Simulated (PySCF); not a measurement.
# C5H8Si: core binding energies at several levels of theory

How much do the core binding energies of C5H8Si (`C#C/C=C/[SiH2]C`) depend on the level of theory, and what does each level cost?

Computed with PySCF 2.14.0, with density-fitted response routines of our own, on a single molecule in the gas phase. Atoms are numbered from 0 throughout.

**1. Starting geometry**

14 atoms, charge 0, multiplicity 1; geometry from: PBE0-D3(BJ)/def2-SVP.

Bonds of the start (Å): C0–C1 1.21, C1–C2 1.42, C2–C3 1.35, C3–Si4 1.87, Si4–C5 1.88, C0–H6 1.07, C2–H7 1.10, C3–H8 1.10, Si4–H9 1.50, Si4–H10 1.50, C5–H11 1.10, C5–H12 1.10, C5–H13 1.10.

**2. Core-electron binding energies: SCAN, X2C**

Job settings and geometry (Å):

```
{"job": {"kind": "xps"}, "charge": 0, "multiplicity": 1}
C      3.863635    -0.380165    -0.688314
C      2.674240    -0.144208    -0.756615
C      1.280064     0.124902    -0.858698
C      0.457787     0.329942     0.190535
Si    -1.372073     0.671444     0.004087
C     -2.399704    -0.592615     0.940131
H      4.916394    -0.585023    -0.625306
H      0.880607     0.159943    -1.881298
H      0.901642     0.283461     1.193559
H     -1.689034     0.638802    -1.458498
H     -1.681461     2.041914     0.524349
H     -2.195403    -1.610130     0.573480
H     -2.169280    -0.563658     2.016470
H     -3.474879    -0.389880     0.818150
```

Method: delta-SCF UKS SCAN, pcX-2 on the ionised atom, pcseg-1 elsewhere, spin-free X2C.

Started as:

```console
$ OMP_NUM_THREADS=1 python probes_run.py task.json out
```

One launch serves the whole session: the jobs run in the order shown.

The log of the run:

```text
ground state, core basis on atom 0 (C), 159 functions
  cycle   1  E = -485.15497673  |g| = 5.50e-01
  cycle   2  E = -485.11490785  |g| = 6.47e-01
  cycle   3  E = -485.23204032  |g| = 1.34e-01
  cycle   4  E = -485.23598005  |g| = 7.43e-02
  cycle   5  E = -485.23744795  |g| = 2.29e-02
  cycle   6  E = -485.23756550  |g| = 1.10e-02
  cycle   7  E = -485.23759556  |g| = 2.87e-03
  cycle   8  E = -485.23760040  |g| = 7.38e-04
  cycle   9  E = -485.23759991  |g| = 1.55e-04
  E(ground) = -485.27908272 Eh
hole in C 1s of atom 0
  cycle   1  E = -473.98670265  |g| = 1.50e+00
  cycle   2  E = -470.10590232  |g| = 2.52e+00
  cycle   3  E = -474.04805254  |g| = 8.52e-01
  cycle   4  E = -474.33508629  |g| = 7.04e-01
  cycle   5  E = -474.55096960  |g| = 2.31e-01
  cycle   6  E = -474.57573389  |g| = 5.98e-02
  cycle   7  E = -474.57816829  |g| = 1.79e-02
  cycle   8  E = -474.57851659  |g| = 1.01e-02
  cycle   9  E = -474.57866443  |g| = 7.38e-03
  cycle  10  E = -474.57876624  |g| = 6.91e-03
  cycle  11  E = -474.57883458  |g| = 2.31e-03
  cycle  12  E = -474.57884440  |g| = 1.62e-03
  cycle  13  E = -474.57884745  |g| = 8.83e-04
  cycle  14  E = -474.57884921  |g| = 3.63e-04
  E(ion) = -474.61910738 Eh   <S^2> = 0.8422   hole on atom = 1.000   binding energy = 290.073 eV
ground state, core basis on atom 1 (C), 159 functions
  cycle   1  E = -485.23810847  |g| = 6.49e-02
  cycle   2  E = -485.23613166  |g| = 9.08e-02
  cycle   3  E = -485.23769462  |g| = 5.02e-02
  cycle   4  E = -485.23838245  |g| = 9.33e-03
  cycle   5  E = -485.23840459  |g| = 1.64e-03
  cycle   6  E = -485.23840617  |g| = 5.53e-04
  cycle   7  E = -485.23840524  |g| = 1.38e-04
  E(ground) = -485.28011909 Eh
hole in C 1s of atom 1
  cycle   1  E = -473.98103882  |g| = 1.51e+00
  cycle   2  E = -467.97804109  |g| = 2.86e+00
  cycle   3  E = -473.62107511  |g| = 1.03e+00
  cycle   4  E = -474.31615936  |g| = 6.80e-01
  cycle   5  E = -474.49035410  |g| = 3.42e-01
  cycle   6  E = -474.54493473  |g| = 1.33e-01
  cycle   7  E = -474.55593518  |g| = 3.09e-02
  cycle   8  E = -474.55655423  |g| = 2.21e-02
  cycle   9  E = -474.55697206  |g| = 1.13e-02
  cycle  10  E = -474.55726203  |g| = 8.28e-03
  cycle  11  E = -474.55760988  |g| = 5.56e-03
  cycle  12  E = -474.55778240  |g| = 4.23e-03
  cycle  13  E = -474.55786743  |g| = 2.92e-03
  cycle  14  E = -474.55791966  |g| = 1.82e-03
  cycle  15  E = -474.55792938  |g| = 1.10e-03
  cycle  16  E = -474.55793290  |g| = 6.62e-04
  cycle  17  E = -474.55793356  |g| = 3.11e-04
  E(ion) = -474.59757814 Eh   <S^2> = 0.9255   hole on atom = 1.000   binding energy = 290.687 eV
ground state, core basis on atom 2 (C), 159 functions
  cycle   1  E = -485.23526687  |g| = 5.98e-02
  cycle   2  E = -485.23460713  |g| = 5.41e-02
  cycle   3  E = -485.23446813  |g| = 5.69e-02
  cycle   4  E = -485.23536861  |g| = 1.24e-02
  cycle   5  E = -485.23540677  |g| = 1.99e-03
  cycle   6  E = -485.23540755  |g| = 3.66e-04
  E(ground) = -485.27644782 Eh
hole in C 1s of atom 2
  cycle   1  E = -473.95083059  |g| = 1.51e+00
  cycle   2  E = -472.09662993  |g| = 2.27e+00
  cycle   3  E = -474.17394996  |g| = 7.75e-01
  cycle   4  E = -474.28235497  |g| = 6.14e-01
  cycle   5  E = -474.49607841  |g| = 2.42e-01
  cycle   6  E = -474.53405287  |g| = 6.07e-02
  cycle   7  E = -474.53592788  |g| = 2.33e-02
  cycle   8  E = -474.53629296  |g| = 1.49e-02
  cycle   9  E = -474.53649218  |g| = 7.98e-03
  cycle  10  E = -474.53664304  |g| = 6.37e-03
  cycle  11  E = -474.53682561  |g| = 4.98e-03
  cycle  12  E = -474.53700026  |g| = 3.63e-03
  cycle  13  E = -474.53704090  |g| = 1.91e-03
  cycle  14  E = -474.53704803  |g| = 9.68e-04
  cycle  15  E = -474.53705235  |g| = 6.08e-04
  cycle  16  E = -474.53705409  |g| = 3.45e-04
  E(ion) = -474.57650901 Eh   <S^2> = 0.8693   hole on atom = 1.000   binding energy = 291.160 eV
ground state, core basis on atom 3 (C), 159 functions
  cycle   1  E = -485.23492651  |g| = 6.12e-02
  cycle   2  E = -485.23424576  |g| = 5.70e-02
  cycle   3  E = -485.23455818  |g| = 4.38e-02
  cycle   4  E = -485.23510595  |g| = 7.16e-03
  cycle   5  E = -485.23512058  |g| = 2.47e-03
  cycle   6  E = -485.23512093  |g| = 7.51e-04
  cycle   7  E = -485.23512174  |g| = 2.21e-04
  E(ground) = -485.27612369 Eh
hole in C 1s of atom 3
  cycle   1  E = -473.98179028  |g| = 1.51e+00
  cycle   2  E = -472.41493327  |g| = 2.19e+00
  cycle   3  E = -474.28644888  |g| = 7.03e-01
  cycle   4  E = -474.36034403  |g| = 5.85e-01
  cycle   5  E = -474.55355399  |g| = 2.35e-01
  cycle   6  E = -474.58197880  |g| = 4.66e-02
  cycle   7  E = -474.58354928  |g| = 1.17e-02
  cycle   8  E = -474.58371472  |g| = 7.28e-03
  cycle   9  E = -474.58378998  |g| = 5.21e-03
  cycle  10  E = -474.58387407  |g| = 4.07e-03
  cycle  11  E = -474.58393914  |g| = 2.16e-03
  cycle  12  E = -474.58395385  |g| = 1.27e-03
  cycle  13  E = -474.58395660  |g| = 6.96e-04
  cycle  14  E = -474.58395866  |g| = 3.75e-04
  E(ion) = -474.62380292 Eh   <S^2> = 0.8350   hole on atom = 1.000   binding energy = 289.864 eV
ground state, core basis on atom 4 (Si), 170 functions
  cycle   1  E = -485.32874462  |g| = 2.87e-01
  cycle   2  E = -485.32833035  |g| = 5.37e-02
  cycle   3  E = -485.32574342  |g| = 1.03e-01
  cycle   4  E = -485.32889974  |g| = 1.78e-02
  cycle   5  E = -485.32895619  |g| = 9.08e-03
  cycle   6  E = -485.32897824  |g| = 9.07e-04
  cycle   7  E = -485.32897789  |g| = 1.88e-04
  E(ground) = -485.32817787 Eh
hole in Si 1s of atom 4
  cycle   1  E = -416.40888938  |g| = 4.35e+00
  cycle   2  E = -414.39065482  |g| = 2.82e+00
  cycle   3  E = -401.06280231  |g| = 3.59e+00
  cycle   4  E = -417.33897112  |g| = 4.70e-01
  cycle   5  E = -417.31637963  |g| = 5.17e-01
  cycle   6  E = -417.45757177  |g| = 1.76e-01
  cycle   7  E = -417.47136839  |g| = 7.70e-02
  cycle   8  E = -417.47438199  |g| = 2.82e-02
  cycle   9  E = -417.47478234  |g| = 9.20e-03
  cycle  10  E = -417.47482301  |g| = 3.39e-03
  cycle  11  E = -417.47482999  |g| = 5.63e-04
  cycle  12  E = -417.47483135  |g| = 3.02e-04
  E(ion) = -417.48203705 Eh   <S^2> = 0.7523   hole on atom = 1.000   binding energy = 1846.188 eV
hole in Si 2p of atom 4
  cycle   1  E = -481.06853841  |g| = 1.24e+00
  cycle   2  E = -480.24900810  |g| = 1.53e+00
  cycle   3  E = -481.12374835  |g| = 6.15e-01
  cycle   4  E = -481.31942222  |g| = 3.67e-01
  cycle   5  E = -481.37964954  |g| = 1.90e-01
  cycle   6  E = -481.39550598  |g| = 9.71e-02
  cycle   7  E = -481.40040883  |g| = 2.22e-02
  cycle   8  E = -481.40067875  |g| = 4.31e-03
  cycle   9  E = -481.40068881  |g| = 1.48e-03
  cycle  10  E = -481.40069006  |g| = 7.34e-04
  cycle  11  E = -481.40069029  |g| = 1.75e-04
  E(ion) = -481.41142505 Eh   <S^2> = 0.7520   hole on atom = 1.002   binding energy = 106.580 eV
  2p3/2 = 106.384 eV   2p1/2 = 107.008 eV
ground state, core basis on atom 5 (C), 159 functions
  cycle   1  E = -485.23264903  |g| = 6.07e-02
  cycle   2  E = -485.23263220  |g| = 2.64e-02
  cycle   3  E = -485.23271206  |g| = 2.07e-02
  cycle   4  E = -485.23280695  |g| = 9.52e-03
  cycle   5  E = -485.23283041  |g| = 2.32e-03
  cycle   6  E = -485.23283372  |g| = 2.80e-04
  E(ground) = -485.27381097 Eh
hole in C 1s of atom 5
  cycle   1  E = -473.99738288  |g| = 1.50e+00
  cycle   2  E = -471.96245645  |g| = 2.18e+00
  cycle   3  E = -474.30975052  |g| = 5.92e-01
  cycle   4  E = -474.38169320  |g| = 5.24e-01
  cycle   5  E = -474.53240536  |g| = 2.44e-01
  cycle   6  E = -474.55903131  |g| = 1.39e-01
  cycle   7  E = -474.56803948  |g| = 5.30e-02
  cycle   8  E = -474.56950369  |g| = 9.74e-03
  cycle   9  E = -474.56956726  |g| = 3.10e-03
  cycle  10  E = -474.56957319  |g| = 2.08e-03
  cycle  11  E = -474.56957676  |g| = 7.47e-04
  cycle  12  E = -474.56957591  |g| = 4.36e-04
  E(ion) = -474.60940489 Eh   <S^2> = 0.7673   hole on atom = 1.000   binding energy = 290.193 eV
```

It took 51 s on 1 thread of Arm Neoverse V1, shared host; peak memory 0.67 GiB.

Binding energies by hole, beside the orbital energy of the ground state; the difference holds orbital relaxation and, for a density functional, its self-interaction error:

| hole | stands for | environment | ΔSCF (eV; 2p as the shell's mean) | −ε (eV) | ⟨S²⟩ |
| --- | --- | --- | --- | --- | --- |
| C1s on C0 | C0 | terminal alkyne carbon | 290.07 | 273.8 | 0.842 |
| C1s on C1 | C1 | alkyne carbon | 290.69 (doubtful) | 274.0 | 0.926 |
| C1s on C2 | C2 | alkene CH | 291.16 (doubtful) | 274.7 | 0.869 |
| C1s on C3 | C3 | alkene CH | 289.86 | 273.9 | 0.835 |
| Si1s on Si4 | Si4 | silicon bonded to 2 C, 2 H | 1846.19 | 1793.2 | 0.752 |
| Si2p on Si4 | Si4 | silicon bonded to 2 C, 2 H | 106.59 | 96.0 | 0.752 |
| C1s on C5 | C5 | methyl carbon bonded to Si | 290.19 | 273.4 | 0.767 |

Doubtful: the ion did not converge, its hole moved, or its ⟨S²⟩ is well above 0.75. Rows just under that mark are hardly safer.

With the spin-orbit splitting: Si4 2p3/2 106.38, 2p1/2 107.01 eV. The table gives each 2p level as the mean over the whole 2p shell (two parts 2p3/2, one part 2p1/2), which differs a little from the single hole in the log.

**3. Core-electron binding energies: B3LYP, X2C**

Settings changed since step 2:

```diff
@@ -1,2 +1,2 @@
-{"job": {"kind": "xps"}, "charge": 0, "multiplicity": 1}
+{"job": {"kind": "xps", "xc": "B3LYP"}, "charge": 0, "multiplicity": 1}
 C      3.863635    -0.380165    -0.688314
```

Method: delta-SCF UKS B3LYP, pcX-2 on the ionised atom, pcseg-1 elsewhere, spin-free X2C.

The log of the run:

```text
ground state, core basis on atom 0 (C), 159 functions
  cycle   1  E = -485.32989098  |g| = 4.56e-01
  cycle   2  E = -485.31863660  |g| = 4.92e-01
  cycle   3  E = -485.38289877  |g| = 7.67e-02
  cycle   4  E = -485.38396152  |g| = 4.65e-02
  cycle   5  E = -485.38450424  |g| = 1.37e-02
  cycle   6  E = -485.38454479  |g| = 5.06e-03
  cycle   7  E = -485.38455172  |g| = 1.80e-03
  cycle   8  E = -485.38455394  |g| = 1.75e-04
  E(ground) = -485.38457819 Eh
hole in C 1s of atom 0
  cycle   1  E = -474.13642724  |g| = 1.51e+00
  cycle   2  E = -470.95076043  |g| = 2.41e+00
  cycle   3  E = -474.31773903  |g| = 7.62e-01
  cycle   4  E = -474.58086570  |g| = 5.34e-01
  cycle   5  E = -474.69939760  |g| = 1.92e-01
  cycle   6  E = -474.71565583  |g| = 4.73e-02
  cycle   7  E = -474.71700274  |g| = 1.07e-02
  cycle   8  E = -474.71710392  |g| = 5.04e-03
  cycle   9  E = -474.71713246  |g| = 3.05e-03
  cycle  10  E = -474.71714815  |g| = 1.85e-03
  cycle  11  E = -474.71715648  |g| = 9.81e-04
  cycle  12  E = -474.71715850  |g| = 5.08e-04
  cycle  13  E = -474.71715822  |g| = 1.06e-04
  E(ion) = -474.71721133 Eh   <S^2> = 0.7829   hole on atom = 1.000   binding energy = 290.274 eV
ground state, core basis on atom 1 (C), 159 functions
  cycle   1  E = -485.38522922  |g| = 4.62e-02
  cycle   2  E = -485.38476292  |g| = 4.84e-02
  cycle   3  E = -485.38508061  |g| = 3.25e-02
  cycle   4  E = -485.38534358  |g| = 5.02e-03
  cycle   5  E = -485.38534991  |g| = 1.08e-03
  cycle   6  E = -485.38535004  |g| = 1.29e-04
  E(ground) = -485.38532854 Eh
hole in C 1s of atom 1
  cycle   1  E = -474.13194722  |g| = 1.52e+00
  cycle   2  E = -470.52700053  |g| = 2.63e+00
  cycle   3  E = -474.24831768  |g| = 7.56e-01
  cycle   4  E = -474.47489336  |g| = 6.64e-01
  cycle   5  E = -474.67447206  |g| = 1.96e-01
  cycle   6  E = -474.69042413  |g| = 9.29e-02
  cycle   7  E = -474.69527845  |g| = 2.13e-02
  cycle   8  E = -474.69553469  |g| = 1.10e-02
  cycle   9  E = -474.69563321  |g| = 4.34e-03
  cycle  10  E = -474.69568601  |g| = 2.59e-03
  cycle  11  E = -474.69572338  |g| = 1.18e-03
  cycle  12  E = -474.69572723  |g| = 3.94e-04
  E(ion) = -474.69571022 Eh   <S^2> = 0.7875   hole on atom = 1.000   binding energy = 290.879 eV
ground state, core basis on atom 2 (C), 159 functions
  cycle   1  E = -485.38221591  |g| = 4.38e-02
  cycle   2  E = -485.38213275  |g| = 2.51e-02
  cycle   3  E = -485.38216541  |g| = 2.18e-02
  cycle   4  E = -485.38228265  |g| = 5.40e-03
  cycle   5  E = -485.38229009  |g| = 4.13e-04
  E(ground) = -485.38228244 Eh
hole in C 1s of atom 2
  cycle   1  E = -474.10341318  |g| = 1.52e+00
  cycle   2  E = -472.87907231  |g| = 2.08e+00
  cycle   3  E = -474.49038088  |g| = 5.85e-01
  cycle   4  E = -474.55034873  |g| = 4.78e-01
  cycle   5  E = -474.67099764  |g| = 1.19e-01
  cycle   6  E = -474.67818196  |g| = 3.30e-02
  cycle   7  E = -474.67877355  |g| = 7.06e-03
  cycle   8  E = -474.67882429  |g| = 3.78e-03
  cycle   9  E = -474.67884404  |g| = 2.44e-03
  cycle  10  E = -474.67885945  |g| = 1.53e-03
  cycle  11  E = -474.67886951  |g| = 4.07e-04
  E(ion) = -474.67887941 Eh   <S^2> = 0.7764   hole on atom = 1.000   binding energy = 291.254 eV
ground state, core basis on atom 3 (C), 159 functions
  cycle   1  E = -485.38192092  |g| = 4.43e-02
  cycle   2  E = -485.38164444  |g| = 3.74e-02
  cycle   3  E = -485.38182976  |g| = 2.63e-02
  cycle   4  E = -485.38201695  |g| = 1.55e-03
  cycle   5  E = -485.38201848  |g| = 8.97e-04
  cycle   6  E = -485.38201837  |g| = 7.25e-05
  E(ground) = -485.38208607 Eh
hole in C 1s of atom 3
  cycle   1  E = -474.13363478  |g| = 1.52e+00
  cycle   2  E = -472.90050487  |g| = 2.09e+00
  cycle   3  E = -474.54989411  |g| = 5.52e-01
  cycle   4  E = -474.59011966  |g| = 4.74e-01
  cycle   5  E = -474.71398678  |g| = 1.54e-01
  cycle   6  E = -474.72569131  |g| = 2.64e-02
  cycle   7  E = -474.72613223  |g| = 5.73e-03
  cycle   8  E = -474.72616451  |g| = 3.03e-03
  cycle   9  E = -474.72617909  |g| = 1.84e-03
  cycle  10  E = -474.72619033  |g| = 6.79e-04
  cycle  11  E = -474.72619200  |g| = 3.09e-04
  E(ion) = -474.72625213 Eh   <S^2> = 0.7778   hole on atom = 1.000   binding energy = 289.960 eV
ground state, core basis on atom 4 (Si), 170 functions
  cycle   1  E = -485.44865099  |g| = 1.64e-01
  cycle   2  E = -485.44874237  |g| = 3.71e-02
  cycle   3  E = -485.44878531  |g| = 2.29e-02
  cycle   4  E = -485.44885885  |g| = 9.19e-03
  cycle   5  E = -485.44888203  |g| = 1.63e-03
  cycle   6  E = -485.44888270  |g| = 4.16e-04
  E(ground) = -485.44891544 Eh
hole in Si 1s of atom 4
  cycle   1  E = -416.56691089  |g| = 4.39e+00
  cycle   2  E = -416.59831925  |g| = 2.14e+00
  cycle   3  E = -417.16552616  |g| = 8.62e-01
  cycle   4  E = -417.49681065  |g| = 4.96e-01
  cycle   5  E = -417.62056881  |g| = 2.33e-01
  cycle   6  E = -417.64642739  |g| = 9.33e-02
  cycle   7  E = -417.65039374  |g| = 3.36e-02
  cycle   8  E = -417.65096451  |g| = 4.87e-03
  cycle   9  E = -417.65097828  |g| = 8.86e-04
  cycle  10  E = -417.65097860  |g| = 4.32e-04
  E(ion) = -417.65101180 Eh   <S^2> = 0.7518   hole on atom = 1.000   binding energy = 1844.875 eV
hole in Si 2p of atom 4
  cycle   1  E = -481.19604782  |g| = 1.23e+00
  cycle   2  E = -481.04873437  |g| = 1.10e+00
  cycle   3  E = -481.45867635  |g| = 3.30e-01
  cycle   4  E = -481.51268491  |g| = 1.83e-01
  cycle   5  E = -481.52854606  |g| = 7.40e-02
  cycle   6  E = -481.53092255  |g| = 3.53e-02
  cycle   7  E = -481.53155739  |g| = 6.12e-03
  cycle   8  E = -481.53157797  |g| = 9.99e-04
  cycle   9  E = -481.53157834  |g| = 3.96e-04
  E(ion) = -481.53161126 Eh   <S^2> = 0.7521   hole on atom = 1.002   binding energy = 106.595 eV
  2p3/2 = 106.402 eV   2p1/2 = 107.021 eV
ground state, core basis on atom 5 (C), 159 functions
  cycle   1  E = -485.38008042  |g| = 4.34e-02
  cycle   2  E = -485.38008311  |g| = 1.70e-02
  cycle   3  E = -485.38011736  |g| = 1.34e-02
  cycle   4  E = -485.38016504  |g| = 3.14e-03
  cycle   5  E = -485.38016776  |g| = 7.84e-04
  cycle   6  E = -485.38016749  |g| = 8.02e-05
  E(ground) = -485.38030535 Eh
hole in C 1s of atom 5
  cycle   1  E = -474.14913059  |g| = 1.51e+00
  cycle   2  E = -473.65883000  |g| = 1.70e+00
  cycle   3  E = -474.68077310  |g| = 2.65e-01
  cycle   4  E = -474.70381472  |g| = 1.23e-01
  cycle   5  E = -474.71133907  |g| = 5.43e-02
  cycle   6  E = -474.71279998  |g| = 1.92e-02
  cycle   7  E = -474.71298047  |g| = 7.31e-03
  cycle   8  E = -474.71300796  |g| = 1.87e-03
  cycle   9  E = -474.71301088  |g| = 6.84e-04
  cycle  10  E = -474.71301086  |g| = 3.67e-04
  E(ion) = -474.71306802 Eh   <S^2> = 0.7597   hole on atom = 1.000   binding energy = 290.270 eV
```

Wall time 59 s (1 thread of Arm Neoverse V1, shared host); peak memory 0.73 GiB.

Binding energies by hole, beside the orbital energy of the ground state; the difference holds orbital relaxation and, for a density functional, its self-interaction error:

| hole | stands for | environment | ΔSCF (eV; 2p as the shell's mean) | −ε (eV) | ⟨S²⟩ |
| --- | --- | --- | --- | --- | --- |
| C1s on C0 | C0 | terminal alkyne carbon | 290.27 | 277.2 | 0.783 |
| C1s on C1 | C1 | alkyne carbon | 290.88 | 277.3 | 0.788 |
| C1s on C2 | C2 | alkene CH | 291.25 | 278.0 | 0.776 |
| C1s on C3 | C3 | alkene CH | 289.96 | 277.2 | 0.778 |
| Si1s on Si4 | Si4 | silicon bonded to 2 C, 2 H | 1844.87 | 1802.7 | 0.752 |
| Si2p on Si4 | Si4 | silicon bonded to 2 C, 2 H | 106.61 | 98.6 | 0.752 |
| C1s on C5 | C5 | methyl carbon bonded to Si | 290.27 | 276.7 | 0.760 |

With the spin-orbit splitting: Si4 2p3/2 106.40, 2p1/2 107.02 eV. The table gives each 2p level as the mean over the whole 2p shell (two parts 2p3/2, one part 2p1/2), which differs a little from the single hole in the log.

(Continued in part 2 of 4.)
